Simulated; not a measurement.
# AlAg2: candidate structures

2 trial structures of AlAg2 are relaxed, then compared.

Method: DFT PBE, scalar-relativistic, plane waves, PAW.

1 further run of the same task is left out (it didn't finish).

## (1) The structure to begin with

The structure is hexagonal, space group P6/mmm (No. 191). The conventional cell has a = 4.272 Å, b = 4.272 Å, c = 3.005 Å, α = 90.00°, β = 90.00°, γ = 120.00°. Al (site symmetry 6/mmm) is surrounded by 12 Ag at 2.89 Å and 2 Al at 3.01 Å. Ag (site symmetry -6m2) is surrounded by 3 Ag at 2.47 Å.

Coordinates:

```cif
data_structure
_symmetry_space_group_name_H-M 'P 1'
_symmetry_Int_Tables_number 1
_cell_length_a 4.2725
_cell_length_b 4.2725
_cell_length_c 3.0051
_cell_angle_alpha 90.000
_cell_angle_beta 90.000
_cell_angle_gamma 120.000
_cell_volume 47.51
loop_
_atom_site_label
_atom_site_type_symbol
_atom_site_fract_x
_atom_site_fract_y
_atom_site_fract_z
_atom_site_occupancy
Al1 Al 0.00000 0.00000 0.00000 1
Ag1 Ag 0.33333 0.66667 0.50000 1
Ag2 Ag 0.66667 0.33333 0.50000 1
```

This is candidate A: TbCd2 type (P6/mmm, No. 191).

## (2) Quick check of gap, pressure and forces (candidate A)

input.yaml

```yaml
crystal:
  lattice:
    - [4.2724747054, 0.0, 0.0]
    - [-2.1362373528, 3.700071632, 0.0]
    - [0.0, 0.0, 3.0051057547]
  atoms:
    - { symbol: Al, position: [0.0, 0.0, 0.0] }
    - { symbol: Ag, position: [0.3333333333, 0.6666666667, 0.5] }
    - { symbol: Ag, position: [0.6666666667, 0.3333333333, 0.5] }
basis:
  ecutwfc: 420
kpoints:
  mp_grid: { grid: [6, 6, 6] }
hamiltonian:
  xc: pbe
scf:
  occupations: { method: gaussian, width: 0.1 }
  lower_state_search: "off"
output:
  forces: true
  stress: true
  eigenvalues: true
```

Started as:

```bash
$ dft run input.yaml --threads 1 --pin off --max-ram 2560MiB --backend cpu --events-out ev --progress --plain --runs-dir out
```

Log, shortened:

```text
Warning: RAYON_NUM_THREADS=1 ignored (pool sized by the plan → 1); use --threads N
[...]
Pseudopotentials: kind: paw
Pseudopotential: Al, paw, valence charge 3, recommended cutoff 420 eV (normal), Al.paw
Pseudopotential: Ag, paw, valence charge 19, recommended cutoff 420 eV (normal), Ag.paw
Functional definition: PBE
[...]
Crystal: 3 atoms, lattice volume = 47.506 Å³
Basis set: ecut = 420 eV, 917 PW (Γ), exchange–correlation on 60×60×48 points (8 copies of the dense FFT grid, shifted against one another)
Bands: 25, of which v1, the nominal top of the filled ones, is band 21 counted from 1 (20 counted from 0)
Symmetry: 24 space group operations
Space group: P6/mmm (ITA 191), of the structure as read, at distance tolerance 3.6e-5 Å
[...]
SCF iter   6: F=-15717.602373 eV  HF=-15717.602373 eV  |F-HF|=7.09e-11  |Δ(HF+E_count)|=  6.73e-10  Δρ=9.84e-7  dr2=1.49e-10  ethr=3.99e-11  ⟨swp⟩=3.1  Hψ=2365  notcnv=0
[...]
SCF converged after 6 iterations
Free energy (F): -15717.602373 eV
[...]
E sigma→0 (E₀):  -15717.601151 eV
Entropy (-TS):   -0.002443 eV (-0.814 meV/atom)
Fermi energy:    16.151929 eV
[...]
--- Forces (eV/Å), atoms counted from 1 ---
  atom   1  Al     0.00000000     0.00000000     0.00000000
  atom   2  Ag     0.00000000     0.00000000     0.00000000
  atom   3  Ag     0.00000000    -0.00000000     0.00000000
[...]
--- Stress (GPa, compression-positive) ---
       30.163295      -0.000000       0.000000
       -0.000000      30.163295       0.000000
        0.000000       0.000000      -3.460585
  P = ⅓ Tr σ = 18.9553 GPa (189.553 kbar)
--- Band table (eV; the first three rows and the last of 28) ---
[... band rows left out ...]
[...]
```

Run time: 1.8 s. Hardware: 1 thread of Arm Neoverse V1, shared host; peak memory 0.3 GiB.

Read-out: pressure 19.0 GPa, largest force 0.00 eV/Å, gap on this mesh none (metal). Stress or forces are large, so a loose relaxation on a coarse mesh comes first.

## (3) Rough relaxation on the coarse mesh (candidate A)

input.yaml: that of step 2 with these lines changed.

```diff
@@ -22 +22,6 @@
   eigenvalues: true
+relax:
+  adjacent_minimum: "off"
+  f_tol: 0.04
+  max_steps: 70
+  cell: { stress_tol: 0.4 }
```

Started as:

```bash
$ dft run input.yaml --threads 1 --pin off --max-ram 2560MiB --backend cpu --events-out ev --progress --plain --runs-dir out
```

Log:

```text
Warning: RAYON_NUM_THREADS=1 ignored (pool sized by the plan → 1); use --threads N
Engine: dft, aarch64-unknown-linux-gnu
[... 4 set-up lines as earlier in the session ...]
  parameter kappa = 0.804
  parameter beta = 0.06672455060314922
  exchange = pbe_x(kappa = kappa, mu = beta*pi^2/3)
  correlation = pbe_c(beta = beta)
Crystal: 3 atoms, lattice volume = 47.506 Å³
Basis set: ecut = 420 eV, 917 PW (Γ), exchange–correlation on 60×60×48 points (8 copies of the dense FFT grid, shifted against one another)
Bands: 25, of which v1, the nominal top of the filled ones, is band 21 counted from 1 (20 counted from 0)
[... 2 set-up lines as earlier in the session ...]
k-points: 28 of 216
Non-local potential: Al, projectors of the file, l = 0: 2, l = 1: 2, l = 2: 1
Non-local potential: Ag, projectors of the file, l = 0: 3, l = 1: 2, l = 2: 2, l = 3: 1
PAW form: soft (Blöchl's): semilocal exchange-correlation on the pseudo side does not see the compensation charge
PAW one-centre angular grid: Al, 110 points (default); XC on 64 Gauss nodes
PAW one-centre angular grid: Ag, 590 points (default); XC on 64 Gauss nodes
Initial density: superposition of atomic densities (neutral atoms: chi_scale 0, normalization atom), corrected by the library's trained network
Initial wavefunctions: pseudopotential atomic-orbital guess
Functional: x = pbe(κ = 0.804, μ = 0.2195149727645171), c = pbe(β = 0.06672455060314922)
SCF iter   1: F=—  HF=-15717.600863 eV  |F-HF|=—  |Δ(HF+E_count)|=         —  Δρ=2.33e-3  dr2=9.94e-4  ethr=1.77e-3  ⟨swp⟩=4.7  Hψ=2584  notcnv=0
preconditioner: auto → none  [insulator: Δε(μ)=0.283 eV  Ē_g=9.595 eV  σ=0.100 eV  W_gap=0.89  n_scr=8 (ndim 8)  ℏωp=26.9 eV  f_vac=0.000  D(μ)=0.49/eV (n_scr^D=0)  ε∞_Penn≈8.9]
SCF iter   2: F=—  HF=-15717.602189 eV  |F-HF|=—  |Δ(HF+E_count)|=   1.33e-3  Δρ=1.18e-3  dr2=1.70e-4  ethr=2.42e-6  ⟨swp⟩=2.1  Hψ=1265  notcnv=0
SCF iter   3: F=—  HF=-15717.602374 eV  |F-HF|=—  |Δ(HF+E_count)|=   1.85e-4  Δρ=3.58e-4  dr2=3.00e-5  ethr=4.14e-7  ⟨swp⟩=2.0  Hψ=1028  notcnv=0
SCF iter   4: F=—  HF=-15717.602372 eV  |F-HF|=—  |Δ(HF+E_count)|=   1.68e-6  Δρ=5.17e-5  dr2=5.56e-7  ethr=7.32e-8  ⟨swp⟩=2.0  Hψ=1024  notcnv=0
iter 5 did not close the SCF: its close was put off for the readings that it lacked (scf_convergence_deferred on its scf_iter line)
SCF iter   5: F=-15717.602373 eV  HF=-15717.602373 eV  |F-HF|=6.15e-9  |Δ(HF+E_count)|=   3.09e-7  Δρ=7.44e-6  dr2=1.63e-8  ethr=1.36e-9  ⟨swp⟩=2.0  Hψ=1054  notcnv=0
SCF iter   6: F=-15717.602373 eV  HF=-15717.602373 eV  |F-HF|=6.91e-11  |Δ(HF+E_count)|=  9.20e-10  Δρ=9.84e-7  dr2=1.49e-10  ethr=3.99e-11  ⟨swp⟩=3.1  Hψ=2379  notcnv=0
SCF 1 converged in 6 iterations: F = -15717.602373 eV  dr2 = 1.49e-10
relax step   1: F+E_penalty+E_count = -15717.60237261 eV  Δ(F+E_penalty+E_count) = +0.000e0 eV  max|allowed force component| = 7.401e-17 eV/Å  Δτ_max = 0.0000 Å  P = +18.955 GPa  Ω = 47.506 Å³  (6 SCF iters, dr2 threshold 1.00e-7 eV, accepted)
Crystal: 3 atoms, lattice volume = 51.530 Å³
Basis set: ecut = 420 eV, 987 PW (Γ), exchange–correlation on 60×60×48 points (8 copies of the dense FFT grid, shifted against one another)
Initial density: handed on by an earlier stage of this run
Initial wavefunctions: those handed on with the density
iter 1 solved again at ethr=1.51e-4 eV; its pass at ethr=3.10e-3 eV (dr2=6.18e-2 eV) is discarded
SCF iter   1: F=—  HF=-15718.216858 eV  |F-HF|=—  |Δ(HF+E_count)|=         —  Δρ=9.51e-3  dr2=6.28e-2  ethr=1.51e-4  ⟨swp⟩=1.0  Hψ=3864  notcnv=0
preconditioner: auto → none  [insulator: Δε(μ)=0.128 eV  Ē_g=9.146 eV  σ=0.100 eV  W_gap=0.50  n_scr=8 (ndim 8)  ℏωp=25.9 eV  f_vac=0.000  D(μ)=0.81/eV (n_scr^D=6)  ε∞_Penn≈9.0]
SCF iter   2: F=—  HF=-15718.200397 eV  |F-HF|=—  |Δ(HF+E_count)|=   1.65e-2  Δρ=3.18e-3  dr2=2.30e-3  ethr=1.51e-4  ⟨swp⟩=2.0  Hψ=1130  notcnv=0
SCF iter   3: F=—  HF=-15718.199668 eV  |F-HF|=—  |Δ(HF+E_count)|=   7.28e-4  Δρ=1.12e-3  dr2=4.12e-4  ethr=5.61e-6  ⟨swp⟩=2.3  Hψ=1350  notcnv=0
SCF iter   4: F=—  HF=-15718.199594 eV  |F-HF|=—  |Δ(HF+E_count)|=   7.37e-5  Δρ=1.61e-4  dr2=6.35e-6  ethr=1.00e-6  ⟨swp⟩=2.4  Hψ=1140  notcnv=0
SCF iter   5: F=—  HF=-15718.199540 eV  |F-HF|=—  |Δ(HF+E_count)|=   5.41e-5  Δρ=2.23e-5  dr2=8.75e-8  ethr=1.55e-8  ⟨swp⟩=2.6  Hψ=1228  notcnv=0
SCF iter   6: F=-15718.199540 eV  HF=-15718.199540 eV  |F-HF|=1.42e-9  |Δ(HF+E_count)|=   6.44e-8  Δρ=3.73e-6  dr2=2.41e-9  ethr=2.13e-10  ⟨swp⟩=2.4  Hψ=2246  notcnv=0
SCF 2 converged in 6 iterations: F = -15718.199540 eV  dr2 = 2.41e-9
relax step   2: F+E_penalty+E_count = -15718.19954043 eV  Δ(F+E_penalty+E_count) = -5.972e-1 eV  max|allowed force component| = 7.093e-17 eV/Å  Δτ_max = 0.0000 Å  P = +4.637 GPa  Ω = 51.530 Å³  energy of the carried Pulay correction = -2.207e-3 eV  (6 SCF iters, dr2 threshold 3.00e-7 eV, accepted)
Crystal: 3 atoms, lattice volume = 51.756 Å³
iter 1 solved again at ethr=6.37e-6 eV; its pass at ethr=3.10e-3 eV (dr2=2.61e-3 eV) is discarded
SCF iter   1: F=—  HF=-15718.440083 eV  |F-HF|=—  |Δ(HF+E_count)|=         —  Δρ=2.84e-3  dr2=2.45e-3  ethr=6.37e-6  ⟨swp⟩=2.0  Hψ=3831  notcnv=0
preconditioner: auto → none  [insulator: Δε(μ)=0.351 eV  Ē_g=8.992 eV  σ=0.100 eV  W_gap=0.97  n_scr=8 (ndim 8)  ℏωp=25.8 eV  f_vac=0.000  D(μ)=0.31/eV (n_scr^D=0)  ε∞_Penn≈9.2]
SCF iter   2: F=—  HF=-15718.439855 eV  |F-HF|=—  |Δ(HF+E_count)|=   2.28e-4  Δρ=1.33e-3  dr2=3.72e-4  ethr=5.97e-6  ⟨swp⟩=2.2  Hψ=940  notcnv=0
SCF iter   3: F=—  HF=-15718.439926 eV  |F-HF|=—  |Δ(HF+E_count)|=   7.18e-5  Δρ=2.92e-4  dr2=2.33e-5  ethr=9.08e-7  ⟨swp⟩=2.3  Hψ=1016  notcnv=0
SCF iter   4: F=—  HF=-15718.439880 eV  |F-HF|=—  |Δ(HF+E_count)|=   4.66e-5  Δρ=6.88e-5  dr2=1.48e-6  ethr=5.69e-8  ⟨swp⟩=2.0  Hψ=1026  notcnv=0
iter 5 did not close the SCF: its close was put off for the readings that it lacked (scf_convergence_deferred on its scf_iter line)
SCF iter   5: F=-15718.439880 eV  HF=-15718.439880 eV  |F-HF|=8.85e-9  |Δ(HF+E_count)|=   5.37e-8  Δρ=1.11e-5  dr2=1.77e-8  ethr=3.62e-9  ⟨swp⟩=2.1  Hψ=1079  notcnv=0
SCF iter   6: F=-15718.439880 eV  HF=-15718.439880 eV  |F-HF|=7.28e-12  |Δ(HF+E_count)|=   9.40e-9  Δρ=4.80e-7  dr2=5.35e-11  ethr=4.33e-11  ⟨swp⟩=1.3  Hψ=1997  notcnv=0
SCF 3 converged in 6 iterations: F = -15718.439880 eV  dr2 = 5.35e-11
relax step   3: F+E_penalty+E_count = -15718.43987971 eV  Δ(F+E_penalty+E_count) = -2.403e-1 eV  max|allowed force component| = 5.551e-17 eV/Å  Δτ_max = 0.0000 Å  P = +2.340 GPa  Ω = 51.756 Å³  energy of the carried Pulay correction = -2.546e-3 eV  (6 SCF iters, dr2 threshold 3.00e-7 eV, accepted)
Crystal: 3 atoms, lattice volume = 52.021 Å³
Basis set: ecut = 420 eV, 1023 PW (Γ), exchange–correlation on 60×60×48 points (8 copies of the dense FFT grid, shifted against one another)
iter 1 solved again at ethr=9.19e-6 eV; its pass at ethr=3.10e-3 eV (dr2=3.77e-3 eV) is discarded
SCF iter   1: F=—  HF=-15718.466428 eV  |F-HF|=—  |Δ(HF+E_count)|=         —  Δρ=2.43e-3  dr2=3.78e-3  ethr=9.19e-6  ⟨swp⟩=2.1  Hψ=3818  notcnv=0
preconditioner: auto → none  [insulator: Δε(μ)=0.369 eV  Ē_g=8.946 eV  σ=0.100 eV  W_gap=0.98  n_scr=8 (ndim 8)  ℏωp=25.7 eV  f_vac=0.000  D(μ)=0.02/eV (n_scr^D=0)  ε∞_Penn≈9.3]
SCF iter   2: F=—  HF=-15718.465462 eV  |F-HF|=—  |Δ(HF+E_count)|=   9.66e-4  Δρ=9.96e-4  dr2=4.12e-4  ethr=9.19e-6  ⟨swp⟩=1.9  Hψ=835  notcnv=0
SCF iter   3: F=—  HF=-15718.465410 eV  |F-HF|=—  |Δ(HF+E_count)|=   5.19e-5  Δρ=2.73e-4  dr2=2.81e-5  ethr=1.01e-6  ⟨swp⟩=2.0  Hψ=859  notcnv=0
SCF iter   4: F=—  HF=-15718.465385 eV  |F-HF|=—  |Δ(HF+E_count)|=   2.51e-5  Δρ=8.58e-5  dr2=2.05e-6  ethr=6.86e-8  ⟨swp⟩=2.0  Hψ=1106  notcnv=0
iter 5 did not close the SCF: its close was put off for the readings that it lacked (scf_convergence_deferred on its scf_iter line)
SCF iter   5: F=-15718.465385 eV  HF=-15718.465385 eV  |F-HF|=1.61e-9  |Δ(HF+E_count)|=   9.88e-8  Δρ=1.59e-5  dr2=5.55e-8  ethr=4.99e-9  ⟨swp⟩=2.3  Hψ=1140  notcnv=0
SCF iter   6: F=-15718.465385 eV  HF=-15718.465385 eV  |F-HF|=1.22e-9  |Δ(HF+E_count)|=   1.54e-8  Δρ=2.11e-6  dr2=1.42e-9  ethr=1.35e-10  ⟨swp⟩=2.0  Hψ=2164  notcnv=0
the search or the solves at the SCF's close seem to have found levels that the self-consistency loop had missed (the run counts 1). By its estimate they hold under 1e-12 electrons; where the run keeps them, the occupations were computed again with them
SCF 4 converged in 6 iterations: F = -15718.465385 eV  dr2 = 1.42e-9
relax step   4: F+E_penalty+E_count = -15718.46538475 eV  Δ(F+E_penalty+E_count) = -2.551e-2 eV  max|allowed force component| = 9.252e-18 eV/Å  Δτ_max = 0.0000 Å  P = +1.891 GPa  Ω = 52.021 Å³  energy of the carried Pulay correction = -2.819e-3 eV  (6 SCF iters, dr2 threshold 3.00e-7 eV, accepted)
Crystal: 3 atoms, lattice volume = 53.188 Å³
iter 1 solved again at ethr=1.49e-5 eV; its pass at ethr=3.10e-3 eV (dr2=6.10e-3 eV) is discarded
SCF iter   1: F=—  HF=-15718.478307 eV  |F-HF|=—  |Δ(HF+E_count)|=         —  Δρ=2.56e-3  dr2=6.56e-3  ethr=1.49e-5  ⟨swp⟩=1.0  Hψ=3430  notcnv=0
preconditioner: auto → none  [insulator: Δε(μ)=0.239 eV  Ē_g=8.860 eV  σ=0.100 eV  W_gap=0.85  n_scr=8 (ndim 8)  ℏωp=25.5 eV  f_vac=0.000  D(μ)=0.08/eV (n_scr^D=0)  ε∞_Penn≈9.3]
SCF iter   2: F=—  HF=-15718.476475 eV  |F-HF|=—  |Δ(HF+E_count)|=   1.83e-3  Δρ=7.42e-4  dr2=1.71e-4  ethr=1.49e-5  ⟨swp⟩=2.0  Hψ=1007  notcnv=0
SCF iter   3: F=—  HF=-15718.476403 eV  |F-HF|=—  |Δ(HF+E_count)|=   7.17e-5  Δρ=2.30e-4  dr2=2.32e-5  ethr=4.18e-7  ⟨swp⟩=2.3  Hψ=1112  notcnv=0
SCF iter   4: F=—  HF=-15718.476399 eV  |F-HF|=—  |Δ(HF+E_count)|=   4.89e-6  Δρ=5.94e-5  dr2=9.10e-7  ethr=5.65e-8  ⟨swp⟩=2.3  Hψ=978  notcnv=0
iter 5 did not close the SCF: its close was put off for the readings that it lacked (scf_convergence_deferred on its scf_iter line)
SCF iter   5: F=-15718.476399 eV  HF=-15718.476399 eV  |F-HF|=4.50e-9  |Δ(HF+E_count)|=   5.75e-8  Δρ=6.73e-6  dr2=8.67e-9  ethr=2.22e-9  ⟨swp⟩=2.4  Hψ=1252  notcnv=0
SCF iter   6: F=-15718.476399 eV  HF=-15718.476399 eV  |F-HF|=9.82e-11  |Δ(HF+E_count)|=   5.34e-9  Δρ=7.91e-7  dr2=8.85e-11  ethr=2.11e-11  ⟨swp⟩=1.1  Hψ=1865  notcnv=0
SCF 5 converged in 6 iterations: F = -15718.476399 eV  dr2 = 8.85e-11
relax step   5: F+E_penalty+E_count = -15718.47639865 eV  Δ(F+E_penalty+E_count) = -1.101e-2 eV  max|allowed force component| = 2.621e-17 eV/Å  Δτ_max = 0.0000 Å  P = -0.350 GPa  Ω = 53.188 Å³  energy of the carried Pulay correction = -3.333e-3 eV  (6 SCF iters, dr2 threshold 3.00e-7 eV, accepted)
Basis set: ecut = 420 eV, 1023 PW (Γ), exchange–correlation on 64×64×40 points (8 copies of the dense FFT grid, shifted against one another)
Initial wavefunctions: pseudopotential atomic-orbital guess (no wavefunctions were taken with the density)
iter 1 solved again at ethr=3.17e-8 eV; its pass at ethr=3.10e-3 eV (dr2=1.30e-5 eV) is discarded
SCF iter   1: F=—  HF=-15718.481818 eV  |F-HF|=—  |Δ(HF+E_count)|=         —  Δρ=6.63e-4  dr2=1.04e-5  ethr=3.17e-8  ⟨swp⟩=3.0  Hψ=4564  notcnv=0
preconditioner: auto → none  [insulator: Δε(μ)=0.266 eV  Ē_g=8.815 eV  σ=0.100 eV  W_gap=0.90  n_scr=8 (ndim 8)  ℏωp=25.5 eV  f_vac=0.000  D(μ)=0.06/eV (n_scr^D=0)  ε∞_Penn≈9.3]
SCF iter   2: F=—  HF=-15718.482190 eV  |F-HF|=—  |Δ(HF+E_count)|=   3.72e-4  Δρ=3.31e-4  dr2=2.65e-6  ethr=2.55e-8  ⟨swp⟩=2.5  Hψ=1052  notcnv=0
SCF iter   3: F=—  HF=-15718.482310 eV  |F-HF|=—  |Δ(HF+E_count)|=   1.20e-4  Δρ=3.93e-5  dr2=4.04e-7  ethr=6.47e-9  ⟨swp⟩=2.0  Hψ=1057  notcnv=0
SCF iter   4: F=—  HF=-15718.482311 eV  |F-HF|=—  |Δ(HF+E_count)|=   5.17e-7  Δρ=4.18e-6  dr2=2.77e-9  ethr=9.86e-10  ⟨swp⟩=2.3  Hψ=1130  notcnv=0
iter 5 did not close the SCF: its close was put off for the readings that it lacked (scf_convergence_deferred on its scf_iter line)
SCF iter   5: F=-15718.482311 eV  HF=-15718.482311 eV  |F-HF|=5.09e-11  |Δ(HF+E_count)|=   1.04e-8  Δρ=5.64e-7  dr2=8.62e-11  ethr=6.74e-12  ⟨swp⟩=2.1  Hψ=1065  notcnv=0
SCF iter   6: F=-15718.482311 eV  HF=-15718.482311 eV  |F-HF|=1.82e-12  |Δ(HF+E_count)|=  6.00e-11  Δρ=8.18e-8  dr2=8.88e-13  ethr=1.00e-12  ⟨swp⟩=2.0  Hψ=1893  notcnv=0
SCF 6 converged in 6 iterations: F = -15718.482311 eV  dr2 = 8.88e-13
relax step   6: F+E_penalty+E_count = -15718.48231084 eV  Δ(F+E_penalty+E_count) = -5.912e-3 eV  max|allowed force component| = 7.710e-18 eV/Å  Δτ_max = 0.0000 Å  P = -0.182 GPa  Ω = 53.188 Å³  stress off target by 3.37e-1 GPa  SCF on the basis re-selected at this cell (its energy is not comparable with the rows above)  (6 SCF iters)
basis re-selected at this cell: Δ(F+E_penalty+E_count) = -5.912e-3 eV, ΔP = +0.168 GPa vs the last step (what re-selecting the basis moved, of the pressure what is left beyond the Pulay correction that the steps carried, after the strain that the cell walked since its last selection, with what the two solves' SCF thresholds leave and, on support functions, any second-order correction that the steps lacked; it is no measure of the basis error at this ecutwfc). The dense FFT grid was sized anew with the basis: this SCF ran on 32×32×20 points, the steps before it on 30×30×24, so part of this shift can come from that change (see relax.cell in the input reference). This SCF's stress stands 3.37e-1 GPa from its target on what of the cell is left free (relax.cell.stress_tol is 4.00e-1 GPa) and its largest allowed force component is 7.71e-18 eV/Å (relax.f_tol is 4.00e-2 eV/Å): within both
SCF converged after 6 iterations
Free energy (F): -15718.482311 eV
Harris-Foulkes:  -15718.482311 eV  (|F-HF|=1.82e-12)
Internal energy: -15718.482021 eV  (E = F + TS)
E sigma→0 (E₀):  -15718.482166 eV
Entropy (-TS):   -0.000290 eV (-0.097 meV/atom)
Fermi energy:    14.029217 eV
--- Per-component energies (eV) ---
  E_band       = -593.633508
  E_kinetic    = 1075.412963
  E_local      = -5935.067069  (includes V_loc(G=0)·N_el)
  E_nonlocal   = 168.819384
  E_hartree    = 2710.208593
  E_xc         = -409.126692
  E_vxc        = -498.400771  (∫ρ·V_xc dr)
  E_paw        = -8270.129314  (= ΣΔE_a)
  E_vpaw       = -824.815863  (= ΣTr[D̂ρ^β])
  E_aug_tail   = 0.000612  (compensation charges beyond the density's cutoff)
  E_ewald      = -5058.600497
  E_smearing   = -0.000290  (= −TS)
  E_closure    = -0.000000  (closes the sum)
  Σ components = -15718.482311   (vs F -15718.482311, Δ=0.00e0)
--- Forces (eV/Å), atoms counted from 1 ---
  atom   1  Al     0.00000000     0.00000000     0.00000000
  atom   2  Ag     0.00000000     0.00000000     0.00000000
  atom   3  Ag    -0.00000000    -0.00000000     0.00000000
  max |Σ_I F_I| component: 4.63e-18 eV/Å
--- Stress (GPa, compression-positive) ---
       -0.104897       0.000000       0.000000
       -0.000000      -0.104897       0.000000
        0.000000       0.000000      -0.336995
  P = ⅓ Tr σ = -0.1823 GPa (-1.823 kbar)
--- Band table (eV; the first three rows and the last of 28) ---
  k-point 0: bands = ["-78.6716", "-78.6508", "-42.1969", "-42.1969", "-42.0793", "-42.0793", "-42.0755", "-42.0545", "4.6216", "7.3802", "8.0529", "8.1797", "8.1797", "8.5299", "8.5299", "9.3952", "9.3952", "10.0349", "10.0349", "13.9368", "15.4116", "15.4116", "15.4943", "15.4943", "18.2188"]
  k-point 1: bands = ["-78.6690", "-78.6482", "-42.1937", "-42.1937", "-42.1100", "-42.0878", "-42.0765", "-42.0765", "5.1611", "7.8214", "8.3061", "8.3061", "8.4916", "8.4916", "8.6644", "8.9976", "8.9976", "9.7557", "9.7557", "14.3774", "15.8223", "15.8223", "16.4505", "16.4505", "18.4579"]
  k-point 2: bands = ["-78.6639", "-78.6432", "-42.1872", "-42.1872", "-42.1786", "-42.1541", "-42.0709", "-42.0709", "6.5301", "8.0139", "8.0139", "8.5841", "8.5841", "8.8094", "8.8094", "8.8826", "9.2400", "9.2400", "10.0540", "14.4680", "16.1840", "16.9526", "16.9526", "18.6548", "18.6548"]
  k-point 27: bands = ["-78.6510", "-78.6510", "-42.1999", "-42.1999", "-42.1955", "-42.1262", "-42.1262", "-42.0564", "7.0040", "7.6766", "7.9988", "7.9988", "8.5214", "8.5214", "9.2551", "10.1290", "10.1290", "10.3759", "11.7714", "13.6671", "14.5217", "14.5217", "15.2111", "15.2111", "21.2983"]
--- Relaxed structure (5 steps of the walk, 5 accepted, 1 SCFs on fresh bases) ---
  F+E_penalty+E_count = -15718.48231084 eV   max|allowed force component| = 7.710e-18 eV/Å   (the final SCF, on the basis selected at the relaxed cell)
  cell:  # Å, volume = 53.1881 Å³
    - [4.705053136070307, 6.358055685347619e-11, 0.0]
    - [-2.3525265680902163, 4.074695541960737, 0.0]
    - [0.0, 0.0, 2.774309933487501]
  atoms:
    - { symbol: Al, position: [7.568153238010759e-35, 1.1747656046535718e-35, 0.0] }
    - { symbol: Ag, position: [0.3333333333333334, 0.6666666666666667, 0.5000000000000001] }
    - { symbol: Ag, position: [0.6666666666666667, 0.3333333333333334, 0.5000000000000001] }
```

Run time: 12 s. Hardware: 1 thread of Arm Neoverse V1, shared host; peak memory 0.33 GiB.

Step by step:

| step | energy from step 1 (eV/cell) | largest force component (eV/Å) | pressure (GPa) | volume (Å³) |
| --- | --- | --- | --- | --- |
| 1 | 0.0000 | 0.0000 | 18.96 | 47.51 |
| 2 | -0.5972 | 0.0000 | 4.64 | 51.53 |
| 3 | -0.8375 | 0.0000 | 2.34 | 51.76 |
| 4 | -0.8630 | 0.0000 | 1.89 | 52.02 |
| 5 | -0.8740 | 0.0000 | -0.35 | 53.19 |
| 6 | -0.8799 | 0.0000 | -0.18 | 53.19 |

Step 1 is the start. Step 6 repeats the geometry before it on a plane-wave basis chosen anew for that cell, so its energy need not be comparable with the rows above.

|  | before | after | change |
| --- | --- | --- | --- |
| a (Å) | 4.272 | 4.705 | +10.1 % |
| b (Å) | 4.272 | 4.705 | +10.1 % |
| c (Å) | 3.005 | 2.774 | -7.7 % |
| volume (Å³/atom) | 15.84 | 17.73 | +12.0 % |
| shortest distance (Å) | 2.467 | 2.716 | +10.1 % |
| space group (0.01 Å) | P6/mmm | P6/mmm | same |

The run keeps the 24 symmetry operations of the start, so it could not have lowered the symmetry.

(Part 1 of 3 ends here.)
